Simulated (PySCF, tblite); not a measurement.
# C4H9Ga: geometry, infrared bands, NMR shifts and spin-spin couplings

What infrared bands, NMR shifts and spin-spin couplings should C4H9Ga (`C[C]1([GaH2])CC1`) show?

Computed with tblite 0.8.0 and PySCF 2.14.0, with density-fitted response routines of our own, on a single molecule in the gas phase. Atoms count from 0, in the outputs and in this text.

### Step 1. The molecule as given

14 atoms, charge 0, multiplicity 1; geometry from: force field or distance geometry start.

Bonds of the start (Å): C0–C1 1.49, C1–Ga2 2.03, C1–C3 1.51, C3–C4 1.52, C4–C1 1.50, C0–H5 1.09, C0–H6 1.10, C0–H7 1.12, Ga2–H8 1.50, Ga2–H9 1.51, C3–H10 1.09, C3–H11 1.10, C4–H12 1.10, C4–H13 1.13.

### Step 2. Relaxing the molecule with GFN2-xTB

The job: settings as JSON, then the geometry in Å.

```
{"job": {"kind": "relax", "xc": "GFN2-xTB", "basis": "xTB"}, "charge": 0, "multiplicity": 1}
C     -1.090400     0.453800     1.075800
C     -0.029800     0.148300     0.076200
Ga     1.760300     0.929200     0.643000
C     -0.537700    -0.087400    -1.326500
C      0.111300    -1.213900    -0.533500
H     -0.659500     0.625700     2.066900
H     -1.877900    -0.302700     1.182400
H     -1.583300     1.408600     0.765500
H      2.433900     1.533400    -0.550800
H      2.472900    -0.244100     1.267000
H      0.041900     0.428600    -2.095700
H     -1.628300    -0.209200    -1.448200
H     -0.582000    -2.029500    -0.287200
H      1.167800    -1.441200    -0.857200
```

On the command line:

```console
OMP_NUM_THREADS=1 python probes_run.py task.json out
```

The driver reads the jobs from task.json and runs them one after another.

The program printed:

```text
step      E/eV     max force
  0    -387.72802    1.627
  1    -387.89021    1.246
  2    -388.08660    0.967
  3    -388.15665    0.978
  4    -388.24773    1.012
  5    -388.30718    0.886
  6    -388.36157    0.566
  7    -388.39577    0.387
  8    -388.41608    0.341
  9    -388.42708    0.218
 10    -388.43493    0.231
 11    -388.44166    0.215
 12    -388.45060    0.279
 13    -388.46113    0.277
 14    -388.47021    0.306
 15    -388.47667    0.259
 16    -388.48203    0.218
 17    -388.48765    0.243
 18    -388.49364    0.266
 19    -388.49868    0.180
 20    -388.50247    0.135
 21    -388.50561    0.129
 22    -388.50829    0.133
 23    -388.51052    0.134
 24    -388.51271    0.121
 25    -388.51544    0.131
 26    -388.51916    0.172
 27    -388.52411    0.199
 28    -388.53017    0.194
 29    -388.53665    0.179
 30    -388.54234    0.183
 31    -388.54641    0.162
 32    -388.54939    0.134
 33    -388.55290    0.188
 34    -388.55828    0.217
 35    -388.56502    0.257
 36    -388.57080    0.245
 37    -388.57504    0.192
 38    -388.57823    0.168
 39    -388.58100    0.157
 40    -388.58362    0.122
 41    -388.58457    0.145
 42    -388.58655    0.081
 43    -388.58730    0.068
 44    -388.58823    0.059
 45    -388.58870    0.062
 46    -388.58934    0.064
 47    -388.58993    0.063
 48    -388.59074    0.087
 49    -388.59179    0.106
 50    -388.59335    0.111
 51    -388.59574    0.136
 52    -388.59928    0.173
 53    -388.60334    0.172
 54    -388.60671    0.160
 55    -388.60899    0.148
 56    -388.61083    0.143
 57    -388.61338    0.152
 58    -388.61757    0.136
 59    -388.62387    0.221
 60    -388.62856    0.232
 61    -388.63444    0.168
 62    -388.63768    0.148
 63    -388.63860    0.197
 64    -388.64186    0.119
 65    -388.64339    0.116
 66    -388.64771    0.112
 67    -388.65122    0.115
 68    -388.65504    0.173
 69    -388.65788    0.099
 70    -388.65931    0.100
 71    -388.66069    0.096
 72    -388.66249    0.097
 73    -388.66432    0.100
 74    -388.66537    0.094
 75    -388.66648    0.095
 76    -388.66720    0.090
 77    -388.66798    0.072
 78    -388.66840    0.049
 79    -388.66872    0.033
 80    -388.66889    0.028
 81    -388.66896    0.030
 82    -388.66905    0.028
 83    -388.66915    0.025
 84    -388.66928    0.027
 85    -388.66941    0.030
 86    -388.66950    0.025
 87    -388.66956    0.019
 88    -388.66962    0.017
 89    -388.66967    0.017
 90    -388.66971    0.016
 91    -388.66975    0.013
 92    -388.66977    0.011
 93    -388.66979    0.010
 94    -388.66981    0.008
```

Along the way: (not every step is listed)

```
step  energy from step 0 (eV)  largest force (eV/Å)
   0                   0.0000                1.6268
   1                  -0.1622                1.2461
   2                  -0.3586                0.9674
   3                  -0.4286                0.9780
   4                  -0.5197                1.0120
   5                  -0.5792                0.8855
   6                  -0.6335                0.5660
   7                  -0.6678                0.3870
   8                  -0.6881                0.3407
  16                  -0.7540                0.2180
  24                  -0.7847                0.1210
  32                  -0.8214                0.1337
  40                  -0.8556                0.1223
  48                  -0.8627                0.0869
  56                  -0.8828                0.1434
  64                  -0.9138                0.1187
  72                  -0.9345                0.0972
  80                  -0.9409                0.0277
  88                  -0.9416                0.0171
  89                  -0.9416                0.0170
  90                  -0.9417                0.0164
  91                  -0.9417                0.0134
  92                  -0.9418                0.0111
  93                  -0.9418                0.0103
  94                  -0.9418                0.0083
```

Distances of close pairs at the start and the end, largest changes first:

```
  bond  before (Å)  after (Å)  change (Å)
Ga2–H8       1.498      1.587      +0.089
Ga2–H9       1.508      1.587      +0.079
C4–H13       1.128      1.088      -0.041
 C3–C4       1.523      1.491      -0.032
 C0–C1       1.489      1.517      +0.028
 C0–H7       1.118      1.092      -0.026
C3–H11       1.104      1.081      -0.023
C4–H12       1.098      1.081      -0.017
```

The next job starts from the end point, and lists it.

### Step 3. Infrared spectrum with GFN2-xTB

The job: settings as JSON, then the geometry in Å.

```
{"job": {"kind": "ir", "xc": "GFN2-xTB", "basis": "xTB"}, "charge": 0, "multiplicity": 1}
C     -1.076589     0.262212     1.202400
C     -0.036719     0.051533     0.118550
Ga     1.821855     0.806469     0.370441
C     -0.498120     0.026409    -1.319119
C     -0.067094    -1.240822    -0.661819
H     -0.747467    -0.196591     2.137298
H     -2.036040    -0.174411     0.923980
H     -1.222212     1.329723     1.383085
H      2.860579     0.547014    -0.800877
H      2.333831     1.627426     1.628216
H      0.158350     0.441080    -2.080530
H     -1.550181     0.166328    -1.525274
H     -0.820114    -1.976473    -0.416379
H      0.879244    -1.670370    -0.982138
```

The program printed:

```text
mode    cm-1     km/mol
  1      83.8      0.03
  2     107.0      0.98
  3     132.9      0.00
  4     182.3      0.21
  5     248.6      6.04
  6     337.6      3.21
  7     380.6    118.96
  8     418.3    198.06
  9     459.8      9.08
 10     672.8    399.34
 11     803.6      8.14
 12     837.7      3.04
 13     895.2      0.00
 14     899.4      2.67
 15     954.9      3.96
 16    1039.5      5.03
 17    1057.8      0.85
 18    1085.3      7.15
 19    1098.1      3.74
 20    1142.6      0.09
 21    1190.3     19.39
 22    1329.7      5.78
 23    1401.8      1.33
 24    1422.4      0.63
 25    1468.5      8.56
 26    1482.2      3.51
 27    1484.8      1.77
 28    1518.7    349.90
 29    1582.1    818.02
 30    2967.7     27.49
 31    2977.2     24.27
 32    2978.4     18.72
 33    2987.3     24.37
 34    2995.0     48.71
 35    3064.9     20.45
 36    3074.0     58.04
```

The strongest bands and the atoms that carry them (share of the mass-weighted mode):

```
cm⁻¹  km/mol               atoms
 381   119.0    H9 42 %, H8 34 %
 418   198.1    H8 42 %, H9 40 %
 673   399.3    H8 52 %, H9 45 %
1519   349.9    H8 49 %, H9 46 %
1582   818.0    H9 50 %, H8 48 %
2968    27.5    H7 59 %, H5 31 %
2995    48.7             H6 90 %
3074    58.0  H12 55 %, H11 36 %
```

### Step 4. Nuclear shieldings: PBE0/pcSseg-1

The job, as its differences from that of step 3:

```diff
@@ -1,2 +1,2 @@
-{"job": {"kind": "ir", "xc": "GFN2-xTB", "basis": "xTB"}, "charge": 0, "multiplicity": 1}
+{"job": {"kind": "nmr", "xc": "PBE0", "basis": "pcSseg-1"}, "charge": 0, "multiplicity": 1}
 C     -1.076589     0.262212     1.202400
```

Method: GIAO PBE0/pcSseg-1 NMR shielding, non-relativistic, gas phase.

The program printed:

```text
coarse grid: 50384 points
cycle   1  E = -2081.8731934103  dE = -1.156e-01  |g| = 9.945e-01  |ddm| = 3.361e+00
cycle   2  E = -2081.8003040401  dE =  7.289e-02  |g| = 1.191e+00  |ddm| = 1.209e+00
cycle   3  E = -2081.9672211025  dE = -1.669e-01  |g| = 1.047e-01  |ddm| = 8.104e-01
cycle   4  E = -2081.9690692636  dE = -1.848e-03  |g| = 5.192e-02  |ddm| = 1.360e-01
cycle   5  E = -2081.9696726400  dE = -6.034e-04  |g| = 6.475e-03  |ddm| = 4.963e-02
cycle   6  E = -2081.9696820256  dE = -9.386e-06  |g| = 2.007e-03  |ddm| = 9.122e-03
final grid: 106472 points
cycle   7  E = -2081.9697459186  dE =  3.287e-07  |g| = 2.355e-03  |ddm| = 4.480e-03
cycle   8  E = -2081.9697449778  dE =  9.408e-07  |g| = 3.055e-03  |ddm| = 4.892e-03
cycle   9  E = -2081.9697473173  dE = -2.340e-06  |g| = 2.116e-04  |ddm| = 2.817e-03
cycle  10  E = -2081.9697473272  dE = -9.955e-09  |g| = 3.643e-05  |ddm| = 2.123e-04
cycle  11  E = -2081.9697473276  dE = -3.370e-10  |g| = 5.242e-06  |ddm| = 4.308e-05
converged SCF energy = -2081.9697473276

GIAO shielding tensors (ppm)
atom      isotropic    diamagn.    paramagn.     s11        s22        s33       span
  0 C      160.797     244.293     -83.496    136.284    157.543    188.565     52.281
  1 C      166.757     255.901     -89.144    107.031    173.118    220.121    113.090
  2 Ga    1127.645    2637.552   -1509.907    919.107   1105.294   1358.534    439.427
  3 C      176.061     251.568     -75.508    139.153    175.781    213.248     74.095
  4 C      176.515     251.578     -75.063    140.133    175.962    213.450     73.317
  5 H       29.648      29.572       0.076     24.974     27.074     36.896     11.922
  6 H       31.486      30.306       1.181     26.581     29.165     38.714     12.133
  7 H       29.615      29.565       0.050     24.873     27.128     36.844     11.971
  8 H       25.605      28.040      -2.435     21.054     21.203     34.559     13.505
  9 H       24.722      27.344      -2.622     19.378     20.721     34.068     14.690
 10 H       30.850      31.521      -0.672     23.934     28.177     40.439     16.504
 11 H       31.293      31.757      -0.464     25.529     28.224     40.124     14.594
 12 H       31.287      31.758      -0.471     25.530     28.197     40.135     14.605
 13 H       30.865      31.540      -0.675     23.930     28.215     40.449     16.519
```

Wall time 34 s (1 thread of Arm Neoverse N1, shared host); peak memory 0.68 GiB.

The references, computed at this level on geometries of the same kind, shield at (ppm): 1H TMS 31.72, 13C TMS 186.9. Their shielding less the atom's gives the shift. The references are single molecules in the gas phase. Atoms listed in one row are averaged.

```
     atoms                               environment  σ (ppm)  δ (ppm)
        C0                             methyl carbon    160.8     26.1
        C1                three-membered-ring carbon    166.8     20.2
    C3, C4                three-membered-ring carbon    176.3     10.6
    H8, H9              hydrogen on a Ga bonded to C    25.16     6.55
H5, H6, H7               hydrogen on a methyl carbon    30.25     1.47
  H10, H13  hydrogen on a three-membered-ring carbon    30.86     0.86
  H11, H12  hydrogen on a three-membered-ring carbon    31.29     0.43
       Ga2                       Ga bonded to C, 2 H     1128        –
```

Charges from the same density, by scheme (e):

```
 atoms  Mulliken    IAO  Hirshfeld  ESP fit
    C0     -0.13  -0.40      -0.12    -0.70
    C1     -0.81  -0.24      -0.10     0.14
   Ga2      0.57   0.51       0.43     0.64
C3, C4     -0.15  -0.28      -0.10    -0.32
```

Mayer bond orders: C0–C1 1.05, C1–Ga2 0.73, C1–C3 0.92, C3–C4 0.97, C4–C1 0.92.

Ring of atoms C1, C3, C4: NICS(0) -42.6, NICS(1) -8.4, NICS(1)zz -23.5 ppm (means of both faces).

In rings of three or four atoms NICS is ruled by the nearby σ bonds, so it says little on aromaticity.

### Step 5. Indirect couplings: B3LYP/pcSseg-1+pcJ-1

The job, as its differences from that of step 4:

```diff
@@ -1,2 +1,2 @@
-{"job": {"kind": "nmr", "xc": "PBE0", "basis": "pcSseg-1"}, "charge": 0, "multiplicity": 1}
+{"job": {"kind": "j", "xc": "B3LYP", "basis": "pcJ-1"}, "charge": 0, "multiplicity": 1}
 C     -1.076589     0.262212     1.202400
```

Level: B3LYP/pcJ-1 Ga:pcSseg-1 indirect spin-spin coupling, non-relativistic, gas phase.

The program printed:

```text
coarse grid: 50384 points
cycle   1  E = -2082.3897671271  dE = -1.538e-01  |g| = 1.097e+00  |ddm| = 3.075e+00
cycle   2  E = -2082.2548206002  dE =  1.349e-01  |g| = 1.406e+00  |ddm| = 1.435e+00
cycle   3  E = -2082.5064484890  dE = -2.516e-01  |g| = 1.498e-01  |ddm| = 1.025e+00
cycle   4  E = -2082.5108900140  dE = -4.442e-03  |g| = 7.323e-02  |ddm| = 1.988e-01
cycle   5  E = -2082.5120299786  dE = -1.140e-03  |g| = 1.017e-02  |ddm| = 6.717e-02
cycle   6  E = -2082.5120532095  dE = -2.323e-05  |g| = 3.342e-03  |ddm| = 1.452e-02
cycle   7  E = -2082.5120557508  dE = -2.541e-06  |g| = 9.057e-04  |ddm| = 3.217e-03
final grid: 106472 points
cycle   8  E = -2082.5120997725  dE =  3.584e-08  |g| = 1.163e-03  |ddm| = 3.171e-03
cycle   9  E = -2082.5120994659  dE =  3.066e-07  |g| = 1.630e-03  |ddm| = 2.533e-03
cycle  10  E = -2082.5121000952  dE = -6.293e-07  |g| = 1.010e-04  |ddm| = 1.423e-03
cycle  11  E = -2082.5121000977  dE = -2.502e-09  |g| = 2.502e-05  |ddm| = 1.343e-04
cycle  12  E = -2082.5121000979  dE = -1.496e-10  |g| = 2.928e-06  |ddm| = 2.586e-05
converged SCF energy = -2082.5121000979

Indirect spin-spin couplings (Hz)
  i      j    bonds     total        FC       PSO       DSO        SD
  0 C    1 C    1     39.966    40.205    -0.529     0.290         -
  0 C    3 C    2     -1.085    -0.929    -0.161     0.005         -
  0 C    4 C    2     -1.118    -0.969    -0.154     0.004         -
  0 C    5 H    1    132.585   130.713     1.120     0.752         -
  0 C    6 H    1    132.796   130.983     1.059     0.753         -
  0 C    7 H    1    132.623   130.748     1.121     0.754         -
  0 C    8 H    3      4.058     4.475     0.234    -0.651         -
  0 C    9 H    3     -1.182    -1.092     0.041    -0.131         -
  0 C   10 H    3      4.115     4.109     0.387    -0.381         -
  0 C   11 H    3      6.965     6.903    -0.032     0.094         -
  0 C   12 H    3      6.892     6.828    -0.029     0.092         -
  0 C   13 H    3      4.089     4.082     0.388    -0.381         -
  1 C    3 C    1     10.331    11.132    -1.087     0.286         -
  1 C    4 C    1     10.262    11.059    -1.084     0.286         -
  1 C    5 H    2     -3.608    -3.783     0.016     0.159         -
  1 C    6 H    2     -5.360    -5.695     0.269     0.066         -
  1 C    7 H    2     -3.588    -3.758     0.008     0.163         -
  1 C    8 H    2     23.292    23.983    -0.118    -0.573         -
  1 C    9 H    2     28.691    29.590    -0.148    -0.751         -
  1 C   10 H    2      0.167    -0.183     0.372    -0.022         -
  1 C   11 H    2     -2.256    -2.586     0.420    -0.090         -
  1 C   12 H    2     -2.282    -2.612     0.422    -0.092         -
  1 C   13 H    2      0.152    -0.199     0.370    -0.019         -
  3 C    4 C    1     16.766    17.616    -1.064     0.214         -
  3 C    5 H    3     10.445    10.468     0.382    -0.404         -
  3 C    6 H    3      4.042     3.925     0.003     0.113         -
  3 C    7 H    3      0.782     0.756     0.116    -0.090         -
  3 C    8 H    3      0.037     0.026     0.047    -0.036         -
  3 C    9 H    3      1.201     1.704     0.177    -0.680         -
  3 C   10 H    1    166.148   164.390     0.774     0.984         -
  3 C   11 H    1    169.690   168.075     0.677     0.938         -
  3 C   12 H    2     -0.943    -1.062     0.394    -0.275         -
  3 C   13 H    2     -2.376    -2.596     0.432    -0.212         -
  4 C    5 H    3      1.112     1.083     0.103    -0.074         -
  4 C    6 H    3      3.543     3.428     0.015     0.100         -
  4 C    7 H    3     10.599    10.619     0.388    -0.408         -
  4 C    8 H    3      0.083     0.072     0.046    -0.034         -
  4 C    9 H    3      1.177     1.681     0.176    -0.680         -
  4 C   10 H    2     -2.378    -2.598     0.433    -0.213         -
  4 C   11 H    2     -0.966    -1.086     0.393    -0.273         -
  4 C   12 H    1    169.739   168.122     0.679     0.938         -
  4 C   13 H    1    165.994   164.228     0.780     0.987         -
  5 H    6 H    2    -13.038   -13.395     2.651    -2.294         -
  5 H    7 H    2    -13.298   -13.786     2.693    -2.205         -
  5 H    8 H    4     -1.006     0.600     0.782    -2.387         -
  5 H   10 H    4      1.169     1.225     1.798    -1.854         -
  5 H   11 H    4     -0.507    -0.554     1.478    -1.431         -
  5 H   12 H    4     -0.221    -0.322     0.049     0.052         -
  5 H   13 H    4      0.172     0.142     0.993    -0.962         -
  6 H    7 H    2    -13.049   -13.407     2.651    -2.293         -
  6 H    8 H    4      5.079     5.969     1.065    -1.955         -
  6 H    9 H    4     -0.552    -0.088     0.996    -1.459         -
  6 H   10 H    4     -0.309    -0.397     1.578    -1.490         -
  6 H   11 H    4     -0.183    -0.405    -1.335     1.558         -
  6 H   12 H    4     -0.164    -0.374    -1.248     1.458         -
  6 H   13 H    4     -0.315    -0.401     1.600    -1.514         -
  7 H    8 H    4     -0.864     0.777     0.779    -2.421         -
  7 H   11 H    4     -0.206    -0.302     0.134    -0.038         -
  7 H   12 H    4     -0.494    -0.542     1.504    -1.456         -
  7 H   13 H    4      1.123     1.184     1.786    -1.847         -
  8 H    9 H    2     49.285    53.100     1.037    -4.853         -
  8 H   10 H    4      0.498    -0.072    -0.882     1.452         -
  8 H   11 H    4     -0.497    -0.203     1.068    -1.363         -
  8 H   12 H    4     -0.499    -0.207     1.065    -1.358         -
  8 H   13 H    4      0.495    -0.086    -0.897     1.479         -
  9 H   10 H    4      0.614     2.591     0.655    -2.631         -
  9 H   11 H    4      1.284     2.289     0.962    -1.967         -
  9 H   12 H    4      1.289     2.295     0.961    -1.967         -
  9 H   13 H    4      0.649     2.636     0.652    -2.639         -
 10 H   11 H    2     -4.791    -5.289     3.074    -2.576         -
 10 H   12 H    3      5.378     5.210     2.691    -2.523         -
 10 H   13 H    3      9.954     9.601     0.176     0.178         -
 11 H   12 H    3      9.094     9.006     0.302    -0.215         -
 11 H   13 H    3      5.448     5.279     2.695    -2.525         -
 12 H   13 H    2     -4.832    -5.333     3.073    -2.572         -
```

It took 82 s on 1 thread of Arm Neoverse N1, shared host; peak memory 1.1 GiB.

A choice of the couplings up to four bonds, sorted by the number of bonds, with means over like pairs; isotopes 13C, 1H:

```
   pair  bonds  J (Hz)  Fermi contact (Hz)  dihedral (°)
 C3–H11      1   169.7               168.1             –
 C3–H10      1   166.1               164.3             –
  C0–H5      1   132.7               130.8             –
  C0–C1      1    40.0                40.2             –
  C3–C4      1    16.8                17.6             –
  C1–C3      1    10.3                11.1             –
  H8–H9      2    49.3                53.1             –
  C1–H8      2    26.0                26.8             –
  H5–H6      2   -13.1               -13.5             –
H10–H11      2    -4.8                -5.3             –
  C1–H5      2    -4.2                -4.4             –
 C3–H13      2    -2.4                -2.6             –
 C1–H11      2    -2.3                -2.6             –
  C0–C3      2    -1.1                -0.9             –
H10–H13      3    10.0                 9.6             0
H11–H12      3     9.1                 9.0             0
 C0–H11      3     6.9                 6.9             0
H10–H12      3     5.4                 5.2          -143
  C3–H5      3     5.1                 5.0             –
 C0–H10      3     4.1                 4.1           145
  C0–H8      3     1.4                 1.7             –
```

The spin-dipole term was not solved, so all couplings lack that part.

The response was solved for the nuclei of C, H alone, so couplings that need other nuclei can be missing.

Quadrupole couplings from the field gradients of the same density:

```
atom  isotope  eQq/h (MHz)     η
 Ga2     69Ga        160.5  0.04
```

Joined with the shifts from before (PBE0/pcSseg-1, unscaled), the couplings predict the line list below for 400 MHz. Couplings to quadrupolar nuclei are left out.

1H NMR δ 6.55 (br, 2H), 1.47 (s, 3H), 0.86 (m, 2H), 0.43 (m, 2H).

### Step 6. What came out

| quantity | value |
| --- | --- |
| strongest single infrared mode (GFN2-xTB) | 1582 cm⁻¹, 818 km/mol |
| zero-point energy (GFN2-xTB) | 66.9 kcal/mol |
| 13C shifts against TMS (PBE0/pcSseg-1, means over atoms taken as alike) | 26.1, 20.2, 10.6 ppm |
| 1H shifts against TMS (PBE0/pcSseg-1, means over atoms taken as alike) | 6.55, 1.47, 0.86, 0.43 ppm |
| shieldings of Ga (PBE0/pcSseg-1) | Ga2 1127.6 ppm |
| largest coupling of the table (B3LYP/pcSseg-1+pcJ-1) | 1J(C,H) C3–H11, 169.7 Hz |

**Reading.** Over 94 steps the energy fell by 0.942 eV; of the close pairs, Ga2–H8 changed most, 1.498 to 1.587 Å. No mode is imaginary among the 36: a minimum at this level. The strongest single mode, at 1582 cm⁻¹, moves mainly H9 and H8. GFN2-xTB is a fitted tight-binding method: band positions and strengths are rough. Its intensities can rank the bands wrongly. At PBE0/pcSseg-1: Shielding is most anisotropic at Ga2 (span 439 ppm, paramagnetic term -1510 ppm). Of the pairs tabulated at B3LYP/pcSseg-1+pcJ-1, C3–H11 (mean over like pairs) couples most strongly (169.7 Hz; Fermi contact 168.1 Hz). Couplings across rotatable bonds belong to this one conformer; where others are populated, the observed values are averages. Spin-orbit coupling is left out, which matters for shieldings and couplings at and beside the heavy atoms.
